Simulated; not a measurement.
# C6H3F3NO+: geometry at several levels, part 2 of 4

The task, for C6H3F3NO+: geometry at several levels. Charge +1.

Gaussian bases.

### 3 Relaxation, HF/STO-3G

input.yaml reads:

```yaml
crystal:
  periodic: [false, false, false]
  atoms:
    - { symbol: F, position_ang: [-0.89800432, -1.16326696, 2.20347813] }
    - { symbol: C, position_ang: [-0.18088862, -0.7694727, 1.1727844] }
    - { symbol: C, position_ang: [0.72387626, -1.64711846, 0.54396717] }
    - { symbol: C, position_ang: [1.51209213, -1.19845695, -0.53492635] }
    - { symbol: C, position_ang: [1.37265095, 0.10450548, -1.03231041] }
    - { symbol: C, position_ang: [0.43291166, 0.97292212, -0.41873531] }
    - { symbol: F, position_ang: [0.27836421, 2.20136935, -0.85361562] }
    - { symbol: C, position_ang: [-0.34453264, 0.55402433, 0.70257459] }
    - { symbol: F, position_ang: [-1.1748013, 1.38794727, 1.28342983] }
    - { symbol: "N", position_ang: [-1.12402066, -0.17895053, -1.82778168] }
    - { symbol: O, position_ang: [-1.3191774, -1.28009792, -1.75646569] }
    - { symbol: H, position_ang: [0.81891723, -2.66846502, 0.94307748] }
    - { symbol: H, position_ang: [2.23732794, -1.88414744, -0.99693913] }
    - { symbol: H, position_ang: [1.97435456, 0.48872743, -1.8695574] }
total_charge: 1
basis:
  gaussian: { orbitals: STO-3G }
hamiltonian:
  xc: hf
relax:
  f_tol: 0.004
  max_steps: 150
```

Launch:

```sh
dft run input.yaml --threads 4 --pin off --max-ram 10240MiB --backend cpu --events-out ev --progress --plain --runs-dir out
```

What it wrote:

```text
Warning: RAYON_NUM_THREADS=4 ignored (pool sized by the plan → 4); use --threads N
The last accepted step is kept in <dir> (removed where the run ends without a failure and the disk answers)
Engine: dft, x86_64-unknown-linux-gnu
Functional definition: HF
  exchange = exact_x
  correlation = 0
912 factors; integrals over basis functions are off by at most 1.2e-5 eV
mean field evaluation 1: about -17613.3408 eV, gradient 3.8e1 eV
mean field evaluation 2: about -17613.6691 eV, gradient 3.8e1 eV
mean field evaluation 4: about -17619.1222 eV, gradient 6.5e0 eV
mean field evaluation 8: about -17619.2795 eV, gradient 1.4e-1 eV
mean field -17619.27586434 eV, -647.4964452403 hartree, gradient 1.3e-5 eV, S^2 0.000000; 0 other end points of the search recorded, 0 dependent functions left out
the calculation of the forces begins
reference -17619.27586434 eV, -647.4964452403 hartree; 40, 40 occupied and 18, 18 virtual orbitals, 912 factors
relax step   1: F+E_penalty+E_count = -17619.27586434 eV  Δ(F+E_penalty+E_count) = +0.000e0 eV  max|allowed force component| = 6.376e0 eV/Å  Δτ_max = 0.0000 Å  (41 SCF iters, accepted)
these checks for a lower state are left out or cut short: starts, cluster_reference, orbital_swaps, neighbouring_geometries, increment
912 factors; integrals over basis functions are off by at most 1.3e-5 eV
mean field evaluation 16: about -17619.2630 eV, gradient 6.4e-1 eV
mean field -17619.64769688 eV, -647.5101098342 hartree, gradient 1.6e-5 eV, S^2 0.000000; 0 other end points of the search recorded, 0 dependent functions left out
the calculation of the forces begins
reference -17619.64769688 eV, -647.5101098342 hartree; 40, 40 occupied and 18, 18 virtual orbitals, 912 factors
relax step   2: F+E_penalty+E_count = -17619.64769688 eV  Δ(F+E_penalty+E_count) = -3.718e-1 eV  max|allowed force component| = 2.975e0 eV/Å  Δτ_max = 0.1951 Å  (42 SCF iters, accepted)
these checks for a lower state are left out or cut short: starts, cluster_reference, orbital_swaps, neighbouring_geometries, increment
913 factors; integrals over basis functions are off by at most 1.5e-5 eV
mean field -17619.76163876 eV, -647.5142971212 hartree, gradient 1.6e-5 eV, S^2 0.000000; 0 other end points of the search recorded, 0 dependent functions left out
the calculation of the forces begins
reference -17619.76163876 eV, -647.5142971212 hartree; 40, 40 occupied and 18, 18 virtual orbitals, 913 factors
relax step   3: F+E_penalty+E_count = -17619.76163876 eV  Δ(F+E_penalty+E_count) = -1.139e-1 eV  max|allowed force component| = 1.774e0 eV/Å  Δτ_max = 0.1996 Å  (43 SCF iters, accepted)
these checks for a lower state are left out or cut short: starts, cluster_reference, orbital_swaps, neighbouring_geometries, increment
913 factors; integrals over basis functions are off by at most 1.8e-5 eV
mean field evaluation 32: about -17619.8690 eV, gradient 2.7e-5 eV
mean field -17619.86899289 eV, -647.5182423124 hartree, gradient 2.7e-5 eV, S^2 0.000000; 0 other end points of the search recorded, 0 dependent functions left out
the calculation of the forces begins
reference -17619.86899289 eV, -647.5182423124 hartree; 40, 40 occupied and 18, 18 virtual orbitals, 913 factors
relax step   4: F+E_penalty+E_count = -17619.86899289 eV  Δ(F+E_penalty+E_count) = -1.074e-1 eV  max|allowed force component| = 7.643e-1 eV/Å  Δτ_max = 0.0837 Å  (44 SCF iters, accepted)
these checks for a lower state are left out or cut short: starts, cluster_reference, orbital_swaps, neighbouring_geometries, increment
914 factors; integrals over basis functions are off by at most 1.8e-5 eV
mean field -17619.93139087 eV, -647.5205353959 hartree, gradient 1.5e-5 eV, S^2 0.000000; 0 other end points of the search recorded, 0 dependent functions left out
the calculation of the forces begins
reference -17619.93139087 eV, -647.5205353959 hartree; 40, 40 occupied and 18, 18 virtual orbitals, 914 factors
relax step   5: F+E_penalty+E_count = -17619.93139087 eV  Δ(F+E_penalty+E_count) = -6.240e-2 eV  max|allowed force component| = 4.716e-1 eV/Å  Δτ_max = 0.0901 Å  (45 SCF iters, accepted)
these checks for a lower state are left out or cut short: starts, cluster_reference, orbital_swaps, neighbouring_geometries, increment
915 factors; integrals over basis functions are off by at most 2.1e-5 eV
mean field -17619.96357191 eV, -647.5217180274 hartree, gradient 2.1e-5 eV, S^2 0.000000; 0 other end points of the search recorded, 0 dependent functions left out
the calculation of the forces begins
reference -17619.96357191 eV, -647.5217180274 hartree; 40, 40 occupied and 18, 18 virtual orbitals, 915 factors
relax step   6: F+E_penalty+E_count = -17619.96357191 eV  Δ(F+E_penalty+E_count) = -3.218e-2 eV  max|allowed force component| = 8.267e-1 eV/Å  Δτ_max = 0.0554 Å  (45 SCF iters, accepted)
these checks for a lower state are left out or cut short: starts, cluster_reference, orbital_swaps, neighbouring_geometries, increment
916 factors; integrals over basis functions are off by at most 1.4e-5 eV
mean field -17619.98752450 eV, -647.5225982689 hartree, gradient 2.6e-5 eV, S^2 0.000000; 0 other end points of the search recorded, 0 dependent functions left out
the calculation of the forces begins
reference -17619.98752450 eV, -647.5225982689 hartree; 40, 40 occupied and 18, 18 virtual orbitals, 916 factors
relax step   7: F+E_penalty+E_count = -17619.98752450 eV  Δ(F+E_penalty+E_count) = -2.395e-2 eV  max|allowed force component| = 3.057e-1 eV/Å  Δτ_max = 0.0875 Å  (44 SCF iters, accepted)
these checks for a lower state are left out or cut short: starts, cluster_reference, orbital_swaps, neighbouring_geometries, increment
916 factors; integrals over basis functions are off by at most 1.5e-5 eV
mean field -17619.99495779 eV, -647.5228714372 hartree, gradient 2.5e-5 eV, S^2 0.000000; 0 other end points of the search recorded, 0 dependent functions left out
the calculation of the forces begins
reference -17619.99495779 eV, -647.5228714372 hartree; 40, 40 occupied and 18, 18 virtual orbitals, 916 factors
relax step   8: F+E_penalty+E_count = -17619.99495779 eV  Δ(F+E_penalty+E_count) = -7.433e-3 eV  max|allowed force component| = 1.221e-1 eV/Å  Δτ_max = 0.0400 Å  (37 SCF iters, accepted)
these checks for a lower state are left out or cut short: starts, cluster_reference, orbital_swaps, neighbouring_geometries, increment
916 factors; integrals over basis functions are off by at most 1.5e-5 eV
mean field -17619.99906683 eV, -647.5230224417 hartree, gradient 1.1e-5 eV, S^2 0.000000; 0 other end points of the search recorded, 0 dependent functions left out
the calculation of the forces begins
reference -17619.99906683 eV, -647.5230224417 hartree; 40, 40 occupied and 18, 18 virtual orbitals, 916 factors
relax step   9: F+E_penalty+E_count = -17619.99906683 eV  Δ(F+E_penalty+E_count) = -4.109e-3 eV  max|allowed force component| = 2.648e-1 eV/Å  Δτ_max = 0.0629 Å  (36 SCF iters, accepted)
these checks for a lower state are left out or cut short: starts, cluster_reference, orbital_swaps, neighbouring_geometries, increment
916 factors; integrals over basis functions are off by at most 1.6e-5 eV
mean field evaluation 64: about -17620.0004 eV, gradient 5.1e-4 eV
mean field -17620.00044449 eV, -647.5230730699 hartree, gradient 1.2e-5 eV, S^2 0.000000; 0 other end points of the search recorded, 0 dependent functions left out
the calculation of the forces begins
reference -17620.00044449 eV, -647.5230730699 hartree; 40, 40 occupied and 18, 18 virtual orbitals, 916 factors
relax step  10: F+E_penalty+E_count = -17620.00044449 eV  Δ(F+E_penalty+E_count) = -1.378e-3 eV  max|allowed force component| = 9.184e-2 eV/Å  Δτ_max = 0.0298 Å  (37 SCF iters, accepted)
these checks for a lower state are left out or cut short: starts, cluster_reference, orbital_swaps, neighbouring_geometries, increment
916 factors; integrals over basis functions are off by at most 1.5e-5 eV
mean field -17620.00080690 eV, -647.5230863882 hartree, gradient 2.7e-5 eV, S^2 0.000000; 0 other end points of the search recorded, 0 dependent functions left out
the calculation of the forces begins
reference -17620.00080690 eV, -647.5230863882 hartree; 40, 40 occupied and 18, 18 virtual orbitals, 916 factors
relax step  11: F+E_penalty+E_count = -17620.00080690 eV  Δ(F+E_penalty+E_count) = -3.624e-4 eV  max|allowed force component| = 3.161e-2 eV/Å  Δτ_max = 0.0194 Å  (37 SCF iters, accepted)
these checks for a lower state are left out or cut short: starts, cluster_reference, orbital_swaps, neighbouring_geometries, increment
916 factors; integrals over basis functions are off by at most 1.6e-5 eV
mean field -17620.00088199 eV, -647.5230891474 hartree, gradient 2.7e-5 eV, S^2 0.000000; 0 other end points of the search recorded, 0 dependent functions left out
the calculation of the forces begins
reference -17620.00088199 eV, -647.5230891474 hartree; 40, 40 occupied and 18, 18 virtual orbitals, 916 factors
relax step  12: F+E_penalty+E_count = -17620.00088199 eV  Δ(F+E_penalty+E_count) = -7.508e-5 eV  max|allowed force component| = 2.325e-2 eV/Å  Δτ_max = 0.0045 Å  (38 SCF iters, accepted)
these checks for a lower state are left out or cut short: starts, cluster_reference, orbital_swaps, neighbouring_geometries, increment
916 factors; integrals over basis functions are off by at most 1.6e-5 eV
mean field -17620.00090256 eV, -647.5230899036 hartree, gradient 2.7e-5 eV, S^2 0.000000; 0 other end points of the search recorded, 0 dependent functions left out
the calculation of the forces begins
reference -17620.00090256 eV, -647.5230899036 hartree; 40, 40 occupied and 18, 18 virtual orbitals, 916 factors
relax step  13: F+E_penalty+E_count = -17620.00090256 eV  Δ(F+E_penalty+E_count) = -2.058e-5 eV  max|allowed force component| = 7.759e-3 eV/Å  Δτ_max = 0.0024 Å  (38 SCF iters, accepted)
these checks for a lower state are left out or cut short: starts, cluster_reference, orbital_swaps, neighbouring_geometries, increment
916 factors; integrals over basis functions are off by at most 1.6e-5 eV
mean field -17620.00090749 eV, -647.5230900847 hartree, gradient 2.7e-5 eV, S^2 0.000000; 0 other end points of the search recorded, 0 dependent functions left out
the calculation of the forces begins
reference -17620.00090749 eV, -647.5230900847 hartree; 40, 40 occupied and 18, 18 virtual orbitals, 916 factors
relax step  14: F+E_penalty+E_count = -17620.00090749 eV  Δ(F+E_penalty+E_count) = -4.926e-6 eV  max|allowed force component| = 3.932e-3 eV/Å  Δτ_max = 0.0007 Å  (38 SCF iters, accepted)
916 factors; integrals over basis functions are off by at most 1.6e-5 eV
mean field evaluation 96: about -17619.9980 eV, gradient 4.8e-1 eV
mean field -17620.00090749 eV, -647.5230900847 hartree, gradient 2.6e-5 eV, S^2 0.000000; 1 other end points of the search recorded, 0 dependent functions left out
the calculation of the forces begins
reference -17620.00090749 eV, -647.5230900847 hartree; 40, 40 occupied and 18, 18 virtual orbitals, 916 factors
Total energy: -17620.00090749 eV, -647.5230900847 hartree
Atom 0 at    -0.835133    -1.233890     2.324437 Å, force    -0.000583     0.000813     0.000207 eV/Å
Atom 1 at    -0.188322    -0.832782     1.206015 Å, force     0.001905    -0.003909    -0.001434 eV/Å
Atom 2 at     0.763186    -1.654740     0.589523 Å, force    -0.001421     0.000921     0.001213 eV/Å
Atom 3 at     1.561073    -1.231692    -0.524683 Å, force     0.000999    -0.000422    -0.000049 eV/Å
Atom 4 at     1.352922    -0.023200    -1.084515 Å, force     0.001407     0.000837     0.001874 eV/Å
Atom 5 at     0.182372     0.803003    -0.663902 Å, force    -0.001354     0.002040    -0.002811 eV/Å
Atom 6 at     0.253031     2.141972    -0.917741 Å, force    -0.000110    -0.001792    -0.000094 eV/Å
Atom 7 at    -0.418249     0.439871     0.667982 Å, force     0.000593     0.002583    -0.000440 eV/Å
Atom 8 at    -1.265806     1.294166     1.219018 Å, force    -0.000062    -0.000886     0.000801 eV/Å
Atom 9 at    -1.067835     0.292092    -1.750425 Å, force     0.000151    -0.003932     0.001287 eV/Å
Atom 10 at    -1.260380    -0.892248    -1.736241 Å, force     0.000011     0.003796    -0.000549 eV/Å
Atom 11 at     0.938181    -2.643324     1.025090 Å, force     0.000073    -0.000095     0.000150 eV/Å
Atom 12 at     2.348007    -1.889115    -0.876661 Å, force    -0.001012     0.000011    -0.000155 eV/Å
Atom 13 at     1.946023     0.349406    -1.918917 Å, force    -0.000599     0.000036    -0.000001 eV/Å
Dipole moment:     0.547152    -0.528198    -0.237705 e Å
```

It took 29 s on 4 threads of Intel Xeon at 2.70GHz, shared host; peak memory 0.16 GiB.

The steps of the relaxation:

```csv
step,energy from step 1 (eV),largest force component (eV/Å)
1,0.0000,6.3759
2,-0.3718,2.9747
3,-0.4858,1.7744
4,-0.5931,0.7643
5,-0.6555,0.4716
6,-0.6877,0.8267
7,-0.7117,0.3057
8,-0.7191,0.1221
9,-0.7232,0.2648
10,-0.7246,0.0918
11,-0.7249,0.0316
12,-0.7250,0.0233
13,-0.7250,0.0078
14,-0.7250,0.0039
```

Step 1 is the start.

Before: Bond lengths: F1–C2 1.316 Å, C2–C3 1.409 Å, C3–C4 1.409 Å, C4–C5 1.402 Å, C5–C6 1.419 Å, C6–F7 1.312 Å, C2–C8 1.414 Å, C6–C8 1.427 Å, C8–F9 1.312 Å, N10–O11 1.121 Å, C3–H12 1.101 Å, C4–H13 1.100 Å, C5–H14 1.100 Å. Angles (14 of 18 angles, heavy atoms first): F1–C2–C3 120.9°, F1–C2–C8 118.5°, C3–C2–C8 120.6°, C2–C3–C4 120.2°, C3–C4–C5 120.8°, C4–C5–C6 118.8°, C5–C6–F7 120.5°, C5–C6–C8 121.4°, F7–C6–C8 118.1°, C2–C8–C6 118.2°, C2–C8–F9 121.4°, C6–C8–F9 120.4°, C2–C3–H12 118.1°, C4–C3–H12 121.6°.

After: Bond lengths: F1–C2 1.353 Å, C2–C3 1.400 Å, C3–C4 1.434 Å, C4–C5 1.348 Å, C5–C6 1.493 Å, C6–F7 1.365 Å, C2–C8 1.401 Å, C6–C8 1.505 Å, C8–F9 1.324 Å, C6–N10 1.733 Å, N10–O11 1.200 Å, C3–H12 1.094 Å, C4–H13 1.084 Å, C5–H14 1.089 Å. Angles (14 of 22 angles, heavy atoms first): F1–C2–C3 121.0°, F1–C2–C8 120.6°, C3–C2–C8 118.4°, C2–C3–C4 123.2°, C3–C4–C5 120.1°, C4–C5–C6 120.0°, C5–C6–F7 116.7°, C5–C6–C8 115.4°, C5–C6–N10 103.0°, F7–C6–C8 115.0°, F7–C6–N10 102.1°, C8–C6–N10 101.3°, C2–C8–C6 119.6°, C2–C8–F9 122.1°.

[end of part 2 of 4]
